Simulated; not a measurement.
# TiHg2: one candidate structure

Where does TiHg2 go from the start given, fluorite type (Fm-3m, No. 225)?

Method: DFT r2SCAN, scalar-relativistic, plane waves, PAW.

### 1 Starting point

Symmetry: Fm-3m, No. 225, cubic system. Conventional cell: a = 6.327 Å, b = 6.327 Å, c = 6.327 Å, α = 90.00°, β = 90.00°, γ = 90.00°. Ti (site symmetry m-3m) is surrounded by 8 Hg at 2.74 Å. Hg (site symmetry -43m) is surrounded by 4 Ti at 2.74 Å.

As a file:

```cif
data_structure
_symmetry_space_group_name_H-M 'Fm-3m'
_symmetry_Int_Tables_number 225
_cell_length_a 6.3267
_cell_length_b 6.3267
_cell_length_c 6.3267
_cell_angle_alpha 90.000
_cell_angle_beta 90.000
_cell_angle_gamma 90.000
_cell_volume 253.24
loop_
_atom_site_label
_atom_site_type_symbol
_atom_site_symmetry_multiplicity
_atom_site_Wyckoff_symbol
_atom_site_fract_x
_atom_site_fract_y
_atom_site_fract_z
_atom_site_occupancy
Ti1 Ti 4 a 0.00000 0.00000 0.00000 1
Hg1 Hg 8 c 0.25000 0.75000 0.75000 1
```

### 2 Probe: one point at the start

input.yaml reads:

```yaml
crystal:
  lattice:
    - [0.0, 3.1633531805, 3.1633531805]
    - [3.1633531805, 0.0, 3.1633531805]
    - [3.1633531805, 3.1633531805, 0.0]
  atoms:
    - { symbol: Ti, position: [0.0, 0.0, 0.0] }
    - { symbol: Hg, position: [0.25, 0.25, 0.25] }
    - { symbol: Hg, position: [0.75, 0.75, 0.75] }
basis:
  ecutwfc: 500
kpoints:
  mp_grid: { grid: [6, 6, 6] }
hamiltonian:
  xc: r2scan
scf:
  occupations: { method: gaussian, width: 0.1 }
  lower_state_search: "off"
output:
  forces: true
  stress: true
  eigenvalues: true
```

Launch:

```
$ dft run input.yaml --threads 1 --pin off --max-ram 2560MiB --backend cpu --events-out ev --progress --plain --runs-dir out
```

Standard output, cut to the lines that bear on the results:

```text
[...]
SCF converged after 8 iterations
Free energy (F): -30159.181502 eV
[...]
E sigma→0 (E₀):  -30159.178076 eV
Entropy (-TS):   -0.006853 eV (-2.284 meV/atom)
Fermi energy:    14.945606 eV
[...]
--- Forces (eV/Å), atoms counted from 1 ---
  atom   1  Ti    -0.00000000    -0.00000000    -0.00000000
  atom   2  Hg     0.00000000    -0.00000000     0.00000000
  atom   3  Hg     0.00000000    -0.00000000     0.00000000
[...]
--- Stress (GPa, compression-positive) ---
        5.465442       0.000000       0.000000
       -0.000000       5.465442      -0.000000
       -0.000000      -0.000000       5.465442
  P = ⅓ Tr σ = 5.4654 GPa (54.654 kbar)
--- Band table (eV; the first three rows and the last of 16) ---
[...]
```

Wall time 6.6 s (1 thread of Arm Neoverse V1, shared host); peak memory 0.54 GiB.

The probe gives pressure 5.5 GPa, largest force 0.00 eV/Å, gap on this mesh none (metal). Stress or forces are large, so a loose relaxation on a coarse mesh comes first.

### 3 Rough relaxation on the coarse mesh

input.yaml: that of step 2 with these lines changed.

```diff
@@ -22 +22,6 @@
   eigenvalues: true
+relax:
+  adjacent_minimum: "off"
+  f_tol: 0.04
+  max_steps: 70
+  cell: { stress_tol: 0.4 }
```

Launch:

```
$ dft run input.yaml --threads 1 --pin off --max-ram 2560MiB --backend cpu --events-out ev --progress --plain --runs-dir out
```

Standard output:

```text
Warning: RAYON_NUM_THREADS=1 ignored (pool sized by the plan → 1); use --threads N
Engine: dft, aarch64-unknown-linux-gnu
Pseudopotentials: kind: paw
Pseudopotential: Ti, paw, valence charge 12, recommended cutoff 500 eV (meta_gga), Ti.paw
Pseudopotential: Hg, paw, valence charge 20, recommended cutoff 500 eV (meta_gga), Hg.paw
Functional definition: r2SCAN
  parameter k0 = 0.174
  parameter k1 = 0.065
  parameter a1 = 4.9479
  exchange = r2scan_x(k0 = k0, k1 = k1, a1 = a1)
  correlation = r2scan_c
Crystal: 3 atoms, lattice volume = 63.310 Å³
Basis set: ecut = 500 eV, 1639 PW (Γ), exchange–correlation on 144×144×144 points (64 copies of the dense FFT grid, shifted against one another)
Bands: 32, of which v1, the nominal top of the filled ones, is band 26 counted from 1 (25 counted from 0)
Symmetry: 48 space group operations
Space group: Fm-3m (ITA 225), of the structure as read, at distance tolerance 4.0e-5 Å
k-points: 16 of 216
Non-local potential: Ti, projectors of the file, l = 0: 3, l = 1: 2, l = 2: 3, l = 3: 1
Non-local potential: Hg, projectors of the file, l = 0: 3, l = 1: 2, l = 2: 2, l = 3: 1
PAW form: soft (Blöchl's): semilocal exchange-correlation on the pseudo side does not see the compensation charge
PAW frozen core: Ti, regenerated for the run's functional (the file was generated under x = pbe(κ = 0.804, μ = 0.2195149727645171), c = pbe(β = 0.06672455060314922))
PAW frozen core: Hg, regenerated for the run's functional (the file was generated under x = pbe(κ = 0.804, μ = 0.2195149727645171), c = pbe(β = 0.06672455060314922))
PAW one-centre angular grid: Ti, 590 points (default); XC on 160 Gauss nodes
PAW one-centre angular grid: Hg, 590 points (default); XC on 160 Gauss nodes
Initial density: superposition of atomic densities (neutral atoms: chi_scale 0, normalization atom), corrected by the library's trained network
Initial wavefunctions: pseudopotential atomic-orbital guess
Functional: x = r2scan, c = r2scan; τ floored in thin density (d = 2e-4 eV/Å³)
SCF iter   1: F=-30158.878603 eV  HF=-30159.190456 eV  |F-HF|=3.12e-1  |Δ(HF+E_count)|=         —  Δρ=1.94e-2  dr2=3.89e-1  dr2_τ=2.43e-2  ethr=1.77e-3  ⟨swp⟩=5.2  Hψ=1842  notcnv=0
preconditioner: auto → none  [insulator: Δε(μ)=0.187 eV  Ē_g=9.130 eV  σ=0.100 eV  W_gap=0.75  n_scr=14 (ndim 8)  ℏωp=24.7 eV  f_vac=0.036  D(μ)=0.82/eV (n_scr^D=0)  ε∞_Penn≈8.3]
SCF iter   2: F=-30157.772465 eV  HF=-30159.430403 eV  |F-HF|=1.66e0  |Δ(HF+E_count)|=   2.40e-1  Δρ=4.23e-2  dr2=1.79e0  dr2_τ=8.72e-2  ethr=7.48e-4  ⟨swp⟩=3.0  Hψ=1127  notcnv=0  defer=19  recentre
preconditioner: auto → LDOS  [metal: Δε(μ)=0.094 eV  Ē_g=8.326 eV  σ=0.100 eV  W_gap=0.42  n_scr=14 (ndim 8)  ℏωp=24.7 eV  f_vac=0.035  D(μ)=3.65/eV (n_scr^D=26)  β→1.0]
SCF iter   3: F=-30159.169917 eV  HF=-30159.182457 eV  |F-HF|=1.25e-2  |Δ(HF+E_count)|=   2.48e-1  Δρ=4.24e-3  dr2=1.56e-2  dr2_τ=3.59e-4  ethr=7.48e-4  ⟨swp⟩=2.8  Hψ=1029  notcnv=0  defer=20
SCF iter   4: F=-30159.180430 eV  HF=-30159.181721 eV  |F-HF|=1.29e-3  |Δ(HF+E_count)|=   7.36e-4  Δρ=1.30e-3  dr2=1.54e-3  dr2_τ=7.97e-5  ethr=2.99e-5  ⟨swp⟩=1.7  Hψ=717  notcnv=0  defer=20
SCF iter   5: F=-30159.181204 eV  HF=-30159.181532 eV  |F-HF|=3.28e-4  |Δ(HF+E_count)|=   1.89e-4  Δρ=5.75e-4  dr2=3.74e-4  dr2_τ=8.91e-6  ethr=2.96e-6  ⟨swp⟩=2.2  Hψ=709  notcnv=0  defer=20
SCF iter   6: F=-30159.181484 eV  HF=-30159.181485 eV  |F-HF|=1.29e-6  |Δ(HF+E_count)|=   4.69e-5  Δρ=5.59e-5  dr2=3.24e-6  dr2_τ=2.35e-7  ethr=7.19e-7  ⟨swp⟩=2.0  Hψ=597  notcnv=0  defer=20
SCF iter   7: F=-30159.181500 eV  HF=-30159.181502 eV  |F-HF|=1.66e-6  |Δ(HF+E_count)|=   1.72e-5  Δρ=4.34e-5  dr2=1.91e-6  dr2_τ=5.70e-8  ethr=6.23e-9  ⟨swp⟩=2.0  Hψ=685  notcnv=0  defer=20
SCF iter   8: F=-30159.181502 eV  HF=-30159.181502 eV  |F-HF|=1.64e-8  |Δ(HF+E_count)|=   1.91e-7  Δρ=4.41e-6  dr2=1.89e-8  dr2_τ=3.84e-10  ethr=1.92e-10  ⟨swp⟩=8.4  Hψ=2022  notcnv=0
SCF 1 converged in 8 iterations: F = -30159.181502 eV  dr2 = 1.89e-8
relax step   1: F+E_penalty+E_count = -30159.18150186 eV  Δ(F+E_penalty+E_count) = +0.000e0 eV  max|allowed force component| = 1.850e-17 eV/Å  Δτ_max = 0.0000 Å  P = +5.465 GPa  Ω = 63.310 Å³  (8 SCF iters, dr2 threshold 1.00e-7 eV, accepted)
Crystal: 3 atoms, lattice volume = 71.243 Å³
Basis set: ecut = 500 eV, 1807 PW (Γ), exchange–correlation on 144×144×144 points (64 copies of the dense FFT grid, shifted against one another)
Initial density: handed on by an earlier stage of this run
Initial wavefunctions: those handed on with the density
iter 1 solved again at ethr=3.65e-4 eV; its pass at ethr=3.10e-3 eV (dr2=1.90e-1 eV) is discarded
SCF iter   1: F=-30159.032842 eV  HF=-30158.083803 eV  |F-HF|=9.49e-1  |Δ(HF+E_count)|=         —  Δρ=1.37e-2  dr2=1.98e-1  dr2_τ=9.99e-1  ethr=3.65e-4  ⟨swp⟩=1.0  Hψ=2477  notcnv=0
preconditioner: auto → LDOS  [metal: Δε(μ)=0.074 eV  Ē_g=8.427 eV  σ=0.100 eV  W_gap=0.36  n_scr=14 (ndim 8)  ℏωp=23.3 eV  f_vac=0.051  D(μ)=2.32/eV (n_scr^D=14)  β→1.0]
SCF iter   2: F=-30159.016966 eV  HF=-30159.270522 eV  |F-HF|=2.54e-1  |Δ(HF+E_count)|=    1.19e0  Δρ=2.15e-2  dr2=3.15e-1  dr2_τ=2.71e-2  ethr=3.65e-4  ⟨swp⟩=2.1  Hψ=1084  notcnv=0
SCF iter   3: F=-30159.151485 eV  HF=-30159.194894 eV  |F-HF|=4.34e-2  |Δ(HF+E_count)|=   7.56e-2  Δρ=8.33e-3  dr2=5.78e-2  dr2_τ=1.37e-3  ethr=3.65e-4  ⟨swp⟩=2.0  Hψ=990  notcnv=0  defer=20
SCF iter   4: F=-30159.166802 eV  HF=-30159.189852 eV  |F-HF|=2.31e-2  |Δ(HF+E_count)|=   5.04e-3  Δρ=5.21e-3  dr2=2.65e-2  dr2_τ=1.01e-3  ethr=1.11e-4  ⟨swp⟩=2.8  Hψ=1000  notcnv=0  defer=20
SCF iter   5: F=-30159.184773 eV  HF=-30159.186122 eV  |F-HF|=1.35e-3  |Δ(HF+E_count)|=   3.73e-3  Δρ=1.35e-3  dr2=1.71e-3  dr2_τ=4.57e-5  ethr=5.10e-5  ⟨swp⟩=2.0  Hψ=639  notcnv=0  defer=20
SCF iter   6: F=-30159.185770 eV  HF=-30159.185905 eV  |F-HF|=1.34e-4  |Δ(HF+E_count)|=   2.18e-4  Δρ=4.06e-4  dr2=1.59e-4  dr2_τ=2.46e-6  ethr=3.29e-6  ⟨swp⟩=1.9  Hψ=606  notcnv=0  defer=20
SCF iter   7: F=-30159.185878 eV  HF=-30159.185881 eV  |F-HF|=3.18e-6  |Δ(HF+E_count)|=   2.33e-5  Δρ=6.16e-5  dr2=3.89e-6  dr2_τ=4.93e-8  ethr=3.06e-7  ⟨swp⟩=1.9  Hψ=572  notcnv=0  defer=20
SCF iter   8: F=-30159.185881 eV  HF=-30159.185881 eV  |F-HF|=1.67e-8  |Δ(HF+E_count)|=   3.26e-7  Δρ=4.73e-6  dr2=2.10e-8  dr2_τ=8.69e-10  ethr=5.77e-10  ⟨swp⟩=7.5  Hψ=2253  notcnv=0
SCF 2 converged in 8 iterations: F = -30159.185881 eV  dr2 = 2.10e-8
relax step   2: F+E_penalty+E_count = -30159.18588087 eV  Δ(F+E_penalty+E_count) = -4.379e-3 eV  max|allowed force component| = 1.326e-16 eV/Å  Δτ_max = 0.0000 Å  P = -3.948 GPa  Ω = 71.243 Å³  energy of the carried Pulay correction = -4.220e-3 eV  (8 SCF iters, dr2 threshold 3.00e-7 eV, accepted)
Crystal: 3 atoms, lattice volume = 67.686 Å³
Basis set: ecut = 500 eV, 1759 PW (Γ), exchange–correlation on 144×144×144 points (64 copies of the dense FFT grid, shifted against one another)
iter 1 solved again at ethr=7.16e-5 eV; its pass at ethr=3.10e-3 eV (dr2=3.72e-2 eV) is discarded
SCF iter   1: F=-30159.212940 eV  HF=-30159.036043 eV  |F-HF|=1.77e-1  |Δ(HF+E_count)|=         —  Δρ=5.42e-3  dr2=3.76e-2  dr2_τ=1.76e-1  ethr=7.16e-5  ⟨swp⟩=1.0  Hψ=2411  notcnv=0
preconditioner: auto → LDOS  [insulator: Δε(μ)=0.200 eV  Ē_g=8.383 eV  σ=0.100 eV  W_gap=0.70  n_scr=14 (ndim 8)  ℏωp=23.9 eV  f_vac=0.042  D(μ)=1.96/eV (n_scr^D=14)  ε∞_Penn≈9.1  β→1.0]
SCF iter   2: F=-30159.231438 eV  HF=-30159.244921 eV  |F-HF|=1.35e-2  |Δ(HF+E_count)|=   2.09e-1  Δρ=5.37e-3  dr2=1.75e-2  dr2_τ=2.48e-3  ethr=7.16e-5  ⟨swp⟩=2.0  Hψ=1047  notcnv=0
SCF iter   3: F=-30159.239498 eV  HF=-30159.240061 eV  |F-HF|=5.63e-4  |Δ(HF+E_count)|=   4.86e-3  Δρ=8.05e-4  dr2=8.62e-4  dr2_τ=9.66e-5  ethr=3.36e-5  ⟨swp⟩=2.1  Hψ=951  notcnv=0
SCF iter   4: F=-30159.240084 eV  HF=-30159.240094 eV  |F-HF|=1.03e-5  |Δ(HF+E_count)|=   3.31e-5  Δρ=2.12e-4  dr2=2.63e-5  dr2_τ=3.02e-6  ethr=1.66e-6  ⟨swp⟩=2.0  Hψ=595  notcnv=0
SCF iter   5: F=-30159.240107 eV  HF=-30159.240109 eV  |F-HF|=2.34e-6  |Δ(HF+E_count)|=   1.44e-5  Δρ=6.57e-5  dr2=3.78e-6  dr2_τ=3.07e-7  ethr=5.06e-8  ⟨swp⟩=2.0  Hψ=785  notcnv=0
SCF iter   6: F=-30159.240109 eV  HF=-30159.240109 eV  |F-HF|=5.39e-8  |Δ(HF+E_count)|=   5.50e-7  Δρ=1.41e-5  dr2=1.09e-7  dr2_τ=8.36e-9  ethr=5.77e-10  ⟨swp⟩=6.3  Hψ=1998  notcnv=0
SCF 3 converged in 6 iterations: F = -30159.240109 eV  dr2 = 1.09e-7
relax step   3: F+E_penalty+E_count = -30159.24010947 eV  Δ(F+E_penalty+E_count) = -5.423e-2 eV  max|allowed force component| = 1.241e-16 eV/Å  Δτ_max = 0.0000 Å  P = -0.583 GPa  Ω = 67.686 Å³  energy of the carried Pulay correction = -2.391e-3 eV  (6 SCF iters, dr2 threshold 3.00e-7 eV, accepted)
Crystal: 3 atoms, lattice volume = 67.106 Å³
Basis set: ecut = 500 eV, 1687 PW (Γ), exchange–correlation on 144×144×144 points (64 copies of the dense FFT grid, shifted against one another)
iter 1 solved again at ethr=1.63e-6 eV; its pass at ethr=3.10e-3 eV (dr2=8.48e-4 eV) is discarded
SCF iter   1: F=-30159.240564 eV  HF=-30159.235161 eV  |F-HF|=5.40e-3  |Δ(HF+E_count)|=         —  Δρ=9.50e-4  dr2=1.07e-3  dr2_τ=5.06e-3  ethr=1.63e-6  ⟨swp⟩=2.0  Hψ=2353  notcnv=0
preconditioner: auto → LDOS  [insulator: Δε(μ)=0.179 eV  Ē_g=8.498 eV  σ=0.100 eV  W_gap=0.59  n_scr=14 (ndim 8)  ℏωp=24.0 eV  f_vac=0.042  D(μ)=1.84/eV (n_scr^D=14)  ε∞_Penn≈9.0  β→1.0]
SCF iter   2: F=-30159.240924 eV  HF=-30159.241581 eV  |F-HF|=6.56e-4  |Δ(HF+E_count)|=   6.42e-3  Δρ=1.16e-3  dr2=8.33e-4  dr2_τ=9.74e-5  ethr=1.63e-6  ⟨swp⟩=2.0  Hψ=972  notcnv=0
SCF iter   3: F=-30159.241288 eV  HF=-30159.241338 eV  |F-HF|=4.99e-5  |Δ(HF+E_count)|=   2.43e-4  Δρ=2.85e-4  dr2=7.37e-5  dr2_τ=2.78e-6  ethr=1.60e-6  ⟨swp⟩=2.1  Hψ=798  notcnv=0
SCF iter   4: F=-30159.241318 eV  HF=-30159.241336 eV  |F-HF|=1.84e-5  |Δ(HF+E_count)|=   1.72e-6  Δρ=1.56e-4  dr2=2.15e-5  dr2_τ=1.02e-6  ethr=1.42e-7  ⟨swp⟩=2.0  Hψ=738  notcnv=0
SCF iter   5: F=-30159.241333 eV  HF=-30159.241334 eV  |F-HF|=5.72e-7  |Δ(HF+E_count)|=   2.56e-6  Δρ=3.29e-5  dr2=8.20e-7  dr2_τ=3.92e-8  ethr=4.14e-8  ⟨swp⟩=1.8  Hψ=537  notcnv=0
SCF iter   6: F=-30159.241334 eV  HF=-30159.241334 eV  |F-HF|=6.82e-8  |Δ(HF+E_count)|=   4.11e-8  Δρ=1.01e-5  dr2=8.49e-8  dr2_τ=1.64e-9  ethr=5.77e-10  ⟨swp⟩=4.6  Hψ=1719  notcnv=0
SCF 4 converged in 6 iterations: F = -30159.241334 eV  dr2 = 8.49e-8
relax step   4: F+E_penalty+E_count = -30159.24133368 eV  Δ(F+E_penalty+E_count) = -1.224e-3 eV  max|allowed force component| = 1.095e-16 eV/Å  Δτ_max = 0.0000 Å  P = +0.083 GPa  Ω = 67.106 Å³  energy of the carried Pulay correction = -2.083e-3 eV  (6 SCF iters, dr2 threshold 3.00e-7 eV, accepted)
Initial wavefunctions: pseudopotential atomic-orbital guess (no wavefunctions were taken with the density)
iter 1 solved again at ethr=7.00e-8 eV; its pass at ethr=3.10e-3 eV (dr2=3.64e-5 eV) is discarded
SCF iter   1: F=-30159.243644 eV  HF=-30159.240777 eV  |F-HF|=2.87e-3  |Δ(HF+E_count)|=         —  Δρ=6.24e-4  dr2=7.36e-6  dr2_τ=2.73e-5  ethr=7.00e-8  ⟨swp⟩=3.4  Hψ=3186  notcnv=0
preconditioner: auto → LDOS  [insulator: Δε(μ)=0.177 eV  Ē_g=8.513 eV  σ=0.100 eV  W_gap=0.58  n_scr=14 (ndim 8)  ℏωp=24.0 eV  f_vac=0.042  D(μ)=1.83/eV (n_scr^D=14)  ε∞_Penn≈8.9  β→1.0]
SCF iter   2: F=-30159.243634 eV  HF=-30159.243634 eV  |F-HF|=7.16e-7  |Δ(HF+E_count)|=   2.86e-3  Δρ=3.66e-5  dr2=1.08e-6  dr2_τ=7.53e-8  ethr=1.42e-8  ⟨swp⟩=2.4  Hψ=933  notcnv=0
SCF iter   3: F=-30159.243659 eV  HF=-30159.243659 eV  |F-HF|=3.96e-8  |Δ(HF+E_count)|=   2.47e-5  Δρ=1.37e-5  dr2=1.22e-7  dr2_τ=2.12e-8  ethr=2.08e-9  ⟨swp⟩=2.0  Hψ=605  notcnv=0
SCF iter   4: F=-30159.243659 eV  HF=-30159.243659 eV  |F-HF|=1.56e-9  |Δ(HF+E_count)|=   4.43e-8  Δρ=4.01e-6  dr2=9.33e-9  dr2_τ=1.11e-9  ethr=2.34e-10  ⟨swp⟩=2.0  Hψ=803  notcnv=0
SCF iter   5: F=-30159.243659 eV  HF=-30159.243659 eV  |F-HF|=3.06e-10  |Δ(HF+E_count)|=   3.27e-9  Δρ=1.69e-6  dr2=2.06e-9  dr2_τ=3.22e-10  ethr=3.69e-12  ⟨swp⟩=5.6  Hψ=1853  notcnv=0
SCF iter   6: F=-30159.243659 eV  HF=-30159.243659 eV  |F-HF|=1.02e-10  |Δ(HF+E_count)|=  8.48e-10  Δρ=3.20e-7  dr2=4.62e-11  dr2_τ=1.49e-11  ethr=3.69e-12  ⟨swp⟩=4.0  Hψ=1618  notcnv=0
SCF 5 converged in 6 iterations: F = -30159.243659 eV  dr2 = 4.62e-11
relax step   5: F+E_penalty+E_count = -30159.24365911 eV  Δ(F+E_penalty+E_count) = -2.325e-3 eV  max|allowed force component| = 1.079e-16 eV/Å  Δτ_max = 0.0000 Å  P = +0.104 GPa  Ω = 67.106 Å³  stress off target by 1.04e-1 GPa  SCF on the basis re-selected at this cell (its energy is not comparable with the rows above)  (6 SCF iters)
basis re-selected at this cell: Δ(F+E_penalty+E_count) = -2.325e-3 eV, ΔP = +0.021 GPa vs the last step (what re-selecting the basis moved, of the pressure what is left beyond the Pulay correction that the steps carried, after the strain that the cell walked since its last selection, with what the two solves' SCF thresholds leave and, on support functions, any second-order correction that the steps lacked; it is no measure of the basis error at this ecutwfc). This SCF's stress stands 1.04e-1 GPa from its target on what of the cell is left free (relax.cell.stress_tol is 4.00e-1 GPa) and its largest allowed force component is 1.08e-16 eV/Å (relax.f_tol is 4.00e-2 eV/Å): within both
SCF converged after 6 iterations
Free energy (F): -30159.243659 eV
Harris-Foulkes:  -30159.243659 eV  (|F-HF|=1.02e-10)
Internal energy: -30159.234512 eV  (E = F + TS)
E sigma→0 (E₀):  -30159.239086 eV
Entropy (-TS):   -0.009147 eV (-3.049 meV/atom)
Fermi energy:    13.853799 eV
--- Per-component energies (eV) ---
  E_band       = -1047.112465
  E_kinetic    = 1480.237156
  E_local      = -6323.473352  (includes V_loc(G=0)·N_el)
  E_nonlocal   = 151.609897
  E_hartree    = 2703.866354
  E_xc         = -510.876310
  E_vxc        = -715.430052  (∫ρ·V_xc dr)
  E_paw        = -20997.014570  (= ΣΔE_a)
  E_vpaw       = -1097.706808  (= ΣTr[D̂ρ^β])
  E_aug_tail   = 0.000818  (compensation charges beyond the density's cutoff)
  E_vtau       = 49.917484  (kinetic-family band-sum trace: ∫τ·v_τ [+ j·A + Jᵃ·Aᵃ] dr)
  E_ewald      = -6663.033193
  E_core_change = -0.551313  (= ΣΔE_core)
  E_smearing   = -0.009147  (= −TS)
  E_closure    = 0.000000  (closes the sum)
  Σ components = -30159.243659   (vs F -30159.243659, Δ=0.00e0)
--- Forces (eV/Å), atoms counted from 1 ---
  atom   1  Ti     0.00000000     0.00000000    -0.00000000
  atom   2  Hg     0.00000000     0.00000000     0.00000000
  atom   3  Hg    -0.00000000    -0.00000000    -0.00000000
  max |Σ_I F_I| component: 9.25e-18 eV/Å
--- Stress (GPa, compression-positive) ---
        0.104018       0.000000      -0.000000
        0.000000       0.104018       0.000000
       -0.000000       0.000000       0.104018
  P = ⅓ Tr σ = 0.1040 GPa (1.040 kbar)
--- Band table (eV; the first three rows and the last of 16) ---
  k-point 0: bands = ["-103.9769", "-103.9756", "-51.7763", "-51.7763", "-51.7763", "-51.7589", "-51.7589", "-51.7589", "-46.0707", "-21.2887", "-21.2887", "-21.2887", "4.8525", "5.2555", "5.2555", "5.6484", "5.6484", "5.6484", "6.6436", "6.6436", "6.6436", "7.3084", "7.3084", "12.8940", "12.8940", "12.8940", "14.9947", "14.9947", "15.3376", "19.9495", "19.9495", "19.9495"]
  k-point 1: bands = ["-103.9768", "-103.9757", "-51.7752", "-51.7751", "-51.7751", "-51.7602", "-51.7600", "-51.7600", "-46.0704", "-21.2899", "-21.2887", "-21.2887", "5.1878", "5.3672", "5.3672", "5.6747", "5.7160", "5.7160", "6.5807", "6.5807", "6.6274", "7.1246", "7.1246", "11.6639", "13.1233", "13.1233", "14.8943", "14.8943", "16.1483", "18.4327", "19.3028", "19.3028"]
  k-point 2: bands = ["-103.9766", "-103.9759", "-51.7722", "-51.7720", "-51.7720", "-51.7636", "-51.7632", "-51.7632", "-46.0699", "-21.2920", "-21.2886", "-21.2886", "5.6798", "5.6798", "5.7015", "5.9003", "5.9003", "6.0726", "6.4007", "6.4007", "6.6902", "6.6902", "6.6983", "9.8071", "13.5434", "13.5434", "14.8003", "14.8003", "15.4265", "18.3312", "18.3312", "18.4373"]
  k-point 15: bands = ["-103.9764", "-103.9761", "-51.7798", "-51.7785", "-51.7728", "-51.7625", "-51.7570", "-51.7562", "-46.0692", "-21.2930", "-21.2900", "-21.2886", "5.5130", "5.5224", "5.5330", "5.9912", "6.0060", "6.2008", "6.2552", "6.2805", "6.6368", "6.8656", "9.5388", "10.0954", "11.3501", "12.7478", "14.4573", "14.6365", "14.6702", "14.8979", "15.6322", "18.7479"]
--- Relaxed structure (4 steps of the walk, 4 accepted, 1 SCFs on fresh bases) ---
  F+E_penalty+E_count = -30159.24365911 eV   max|allowed force component| = 1.079e-16 eV/Å   (the final SCF, on the basis selected at the relaxed cell)
  cell:  # Å, volume = 67.1056 Å³
    - [1.652811303170507e-33, 3.2253460200633586, 3.2253460200633577]
    - [3.2253460200633586, 9.171669659212062e-34, 3.2253460200633577]
    - [3.2253460200633586, 3.2253460200633586, -1.815226286719054e-34]
  atoms:
    - { symbol: Ti, position: [1.1604017659188217e-33, -1.0179989714128833e-33, -3.8547054460110924e-34] }
    - { symbol: Hg, position: [0.25, 0.25, 0.25] }
    - { symbol: Hg, position: [0.7500000000000001, 0.7500000000000001, 0.7499999999999999] }
```

It took 32 s on 1 thread of Arm Neoverse V1, shared host; peak memory 0.55 GiB.

Relaxation path:

| step | E - E(step 1) (eV/cell) | largest force component (eV/Å) | pressure (GPa) | volume (Å³) |
| --- | --- | --- | --- | --- |
| 1 | 0.0000 | 0.0000 | 5.47 | 63.31 |
| 2 | -0.0044 | 0.0000 | -3.95 | 71.24 |
| 3 | -0.0586 | 0.0000 | -0.58 | 67.69 |
| 4 | -0.0598 | 0.0000 | 0.08 | 67.11 |
| 5 | -0.0622 | 0.0000 | 0.10 | 67.11 |

Step 1 is the start. Step 5 repeats the geometry before it on a plane-wave basis chosen anew for that cell, so its energy need not be comparable with the rows above.

Lengths and angles in the start's conventional setting:

|  | before | after | change |
| --- | --- | --- | --- |
| a (Å) | 6.327 | 6.451 | +2.0 % |
| b (Å) | 6.327 | 6.451 | +2.0 % |
| c (Å) | 6.327 | 6.451 | +2.0 % |
| volume (Å³/atom) | 21.10 | 22.37 | +6.0 % |
| shortest distance (Å) | 2.740 | 2.793 | +2.0 % |
| space group (0.01 Å) | Fm-3m | Fm-3m | same |

The run keeps the 48 symmetry operations of the start, so it could not have lowered the symmetry.

(Part 1 of 2 ends here.)
